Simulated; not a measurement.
Debugging vertical energies of changing the electron count of C₄H₆Si, SMILES C#CC=C[SiH3] (the Python package of the program (0.2.0)).

The script reads `c4h6si.xyz`:
```text
11

C     0.57020    2.06110    1.42150
C     0.62890    0.92570    1.20320
C     0.73700   -0.46530    0.95490
C     0.27410   -1.11280   -0.05510
Si   -0.86920   -0.49050   -1.40720
H     0.42250    3.16670    1.58970
H     1.40930   -1.01920    1.67970
H     0.41040   -2.17440   -0.14250
H    -2.10820    0.12550   -0.78860
H    -0.14900    0.53320   -2.17460
H    -1.26060   -1.60700   -2.26040
```

Script `c4h6si_ip.py`:
```python
'''Removing and adding an electron on C4H6Si at fixed geometry.'''

import dft as az


def single_point(molecule, charge=0, unpaired=0):
    calc = (
        molecule.calculation()
        .basis(gaussian='def2-SVPDX')
        .functional('hf')
    )
    if charge:
        calc = calc.charge(charge)
    if unpaired:
        calc = calc.spin('collinear', total=unpaired)
    report = calc.run(threads=1, pin='off').report
    if report['published_state_doubts']:
        print('  doubts:', report['published_state_doubts'])
    return report['free_energy_ev']

c4h6si = az.Crystal.molecule_from_extxyz('c4h6si.xyz')

# total-energy differences at one geometry
parent = single_point(c4h6si, 0, 0)
cation = single_point(c4h6si, 1, 1)
print(f'E(N)   = {parent:.5f} eV')
print(f'E(N-1) = {cation:.5f} eV  (1 unpaired)')
print(f'vertical ionisation energy {cation - parent:.3f} eV')
anion = single_point(c4h6si, -1, 1)
print(f'E(N+1) = {anion:.5f} eV  (1 unpaired)')
print(f'vertical electron affinity {parent - anion:.3f} eV' + ('' if anion < parent else ' (unbound in this basis)'))
print(f'fundamental gap IP - EA = {cation + anion - 2 * parent:.3f} eV')
```

```console
$ python c4h6si_ip.py
Traceback (most recent call last):
  File "c4h6si_ip.py", line 24, in <module>
    parent = single_point(c4h6si, 0, 0)
  File "c4h6si_ip.py", line 16, in single_point
    report = calc.run(threads=1, pin='off').report
             ~~~~~~~~^^^^^^^^^^^^^^^^^^^^^^
  ...
dft.GaussianBasisError: pseudopotentials/gaussian/def2-svpdx.bse can't be read: No such file or directory (os error 2)
$ echo $?
1
```
(Library frames cut from the traceback.)

Why does it end like this?

The fault: the library has no basis set of that name. The change:

```diff
--- before
+++ after
@@ -8,3 +8,3 @@
         molecule.calculation()
-        .basis(gaussian='def2-SVPDX')
+        .basis(gaussian='def2-SVPD')
         .functional('hf')
```

After the fix:

```console
$ python c4h6si_ip.py
E(N)   = -12070.73853 eV
E(N-1) = -12062.23235 eV  (1 unpaired)
vertical ionisation energy 8.506 eV
E(N+1) = -12069.18995 eV  (1 unpaired)
vertical electron affinity -1.549 eV (unbound in this basis)
fundamental gap IP - EA = 10.055 eV
```

What to keep in mind:
- Total energies depend on the basis set; only differences at equal settings carry meaning.
- The geometry is a force-field or estimated start, not a minimum of this method, and the basis set is short of its limit. All parts are taken at fixed geometry, without zero-point energy. At an unrelaxed start these energies can be a whole eV from those at the minimum, and a small affinity can change sign.
- The expectation value of S² is noticeably off S(S+1) in at least one run, so that state is spin-contaminated.
- Hartree-Fock leaves correlation out, so bond, atomisation and ionisation energies come out well too low.
- A negative electron affinity means that the anion is unbound here; its size hangs on the basis and tends to about zero as the basis grows, and so does its part in any gap built on it.
- Wall time of the script: 34 s on 1 thread of Arm Neoverse V1, on a shared host, peak memory 0.61 GiB.
